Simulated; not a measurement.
# MgSH (SMILES [Mg][SH]): U-r2SCAN/STO-3G

Aim: the electronic atomisation energy of MgSH at U-r2SCAN/STO-3G, from 4 runs. 

Program for the calculation: unnamed code.

52 further runs of the same task are left out: 5 that didn't finish, 47 set aside as unsound or not needed.

### Step 1. The system as given

MgSH has 3 atoms, charge 0, and is taken as a doublet. SMILES: `[Mg][SH]`. Geometry: relaxed at PBE0-D4/def2-TZVP.

Bond lengths: Mg1–S2 2.325 Å, S2–H3 1.346 Å. Angles: Mg1–S2–H3 91.4°.

### Step 2. The energy at U-r2SCAN/STO-3G

molecule.yaml

```yaml
crystal:
  periodic: [false, false, false]
  atoms:
    - {symbol: Mg, position_ang: [1.366100, -0.566400, 0.678300]}
    - {symbol: S, position_ang: [-0.680600, -0.418400, -0.415200]}
    - {symbol: H, position_ang: [-0.696400, 0.920100, -0.276400]}
basis:
  gaussian: {orbitals: STO-3G}
accuracy: high
magnetization: {spin_polarized: true, initial_magnetization: 1}
hamiltonian: {xc: {name: r2SCAN}}
```

Started as:

```
dft run molecule.yaml --threads 1 --pin off --max-ram 2610MiB --events-out events.jsonl --progress --plain --runs-dir runs
```

Standard output:

```text
Warning: RAYON_NUM_THREADS=1 ignored (pool sized by the plan → 1); use --threads N
Functional definition: r2SCAN
  name "r2SCAN"
  parameter k0 = 0.174
  parameter k1 = 0.065
  parameter a1 = 4.9479
  exchange = r2scan_x(k0 = k0, k1 = k1, a1 = a1)
  correlation = r2scan_c
317 factors; integrals over basis functions are off by at most 5.7e-8 eV
mean field evaluation 1: about -16103.2215 eV, gradient 1.2e1 eV
mean field evaluation 2: about -16101.7287 eV, gradient 1.8e1 eV
mean field evaluation 4: about -16104.4722 eV, gradient 2.3e-1 eV
mean field evaluation 8: about -16104.4490 eV, gradient 3.0e-3 eV
mean field evaluation 16: about -16104.4490 eV, gradient 1.3e-7 eV
mean field -16104.44903409 eV, -591.8275860154 hartree, gradient 3.4e-8 eV, S^2 0.752184; 0 other end points of the search recorded, 0 dependent functions left out
reference -16104.44903483 eV, -591.8275860424 hartree; 15, 14 occupied and 4, 5 virtual orbitals, 317 factors
Total energy: -16104.44903483 eV, -591.8275860424 hartree
```

It took 3.9 s on 1 thread of Arm Neoverse V1, shared host; peak memory 0.22 GiB.

### Step 3. The H atom

in.yaml

```yaml
crystal:
  periodic: [false, false, false]
  atoms:
    - {symbol: H, position_ang: [0.000000, 0.000000, 0.000000]}
basis:
  gaussian: {orbitals: STO-3G}
accuracy: high
magnetization: {spin_polarized: true, initial_magnetization: 1}
hamiltonian: {xc: r2scan}
```

Started as:

```
dft run in.yaml --threads 1 --pin off --max-ram 2610MiB --events-out events.jsonl --progress --plain --runs-dir runs
```

Standard output (excerpt; [...] marks lines left out):

```text
Warning: RAYON_NUM_THREADS=1 ignored (pool sized by the plan → 1); use --threads N
[... 7 set-up lines as earlier in the session ...]
1 factors; integrals over basis functions are off by at most 4.6e-10 eV
mean field evaluation 1: about -12.6930 eV, gradient 0.0e0 eV
mean field evaluation 2: about -12.6930 eV, gradient 0.0e0 eV
mean field -12.69300701 eV, -0.4664594041 hartree, gradient 0.0e0 eV, S^2 0.750000; 0 other end points of the search recorded, 0 dependent functions left out
reference -12.69300747 eV, -0.4664594207 hartree; 1, 0 occupied and 0, 1 virtual orbitals, 1 factors
Total energy: -12.69300747 eV, -0.4664594207 hartree
```

It took 0.34 s on 1 thread of Arm Neoverse V1, shared host.

### Step 4. The Mg atom, same level

in.yaml

```yaml
crystal:
  periodic: [false, false, false]
  atoms:
    - {symbol: Mg, position_ang: [0.000000, 0.000000, 0.000000]}
basis:
  gaussian:
    orbitals: STO-3G
hamiltonian:
  xc: r2scan
accuracy: high
```

Run the same way, it converges to -197.41349 Eh (log not shown).

### Step 5. The S atom, same level

molecule.yaml

```yaml
crystal:
  periodic: [false, false, false]
  atoms:
    - {symbol: S, position_ang: [0.000000, 0.000000, 0.000000]}
basis:
  gaussian: {orbitals: STO-3G}
magnetization: {spin_polarized: true, initial_magnetization: 2}
hamiltonian: {xc: r2scan}
accuracy: high
```

Started as:

```
dft run molecule.yaml --threads 1 --pin off --max-ram 2610MiB --events-out events.jsonl --progress --plain --runs-dir runs
```

Standard output (excerpt; [...] marks lines left out):

```text
Warning: RAYON_NUM_THREADS=1 ignored (pool sized by the plan → 1); use --threads N
[... 7 set-up lines as earlier in the session ...]
42 factors; integrals over basis functions are off by at most 2.4e-9 eV
mean field evaluation 1: about -10711.9380 eV, gradient 2.6e-1 eV
mean field evaluation 2: about -10711.9382 eV, gradient 5.4e-3 eV
mean field evaluation 4: about -10711.9310 eV, gradient 4.0e-7 eV
mean field evaluation 8: about -10711.9292 eV, gradient 1.9e-1 eV
mean field evaluation 16: about -10711.6294 eV, gradient 2.4e1 eV
mean field -10711.93097133 eV, -393.6562023888 hartree, gradient 2.1e-9 eV, S^2 2.000000; 2 other end points of the search recorded, 0 dependent functions left out
reference -10711.93097161 eV, -393.6562023990 hartree; 9, 7 occupied and 0, 2 virtual orbitals, 42 factors
Total energy: -10711.93097161 eV, -393.6562023990 hartree
```

Run time: 1.6 s. Hardware: 1 thread of Arm Neoverse V1, shared host; peak memory 0.12 GiB.

### Step 6. Outcome

At U-r2SCAN/STO-3G:

| quantity | value |
| --- | --- |
| molecule: total energy | -591.82759 Eh |
| molecule: ⟨S²⟩ | 0.752 |
| H atom: total energy | -0.46646 Eh |
| H atom: ⟨S²⟩ | 0.750 |
| Mg atom: total energy | -197.41349 Eh |
| S atom: total energy | -393.65620 Eh |
| S atom: ⟨S²⟩ | 2.000 |
| electronic atomisation energy | 7.930 eV |

Taking the molecule apart into free atoms costs 7.93 eV (765 kJ/mol), before zero-point energy and without spin-orbit coupling. In a minimal basis such a difference can be off by several eV, whatever the method.
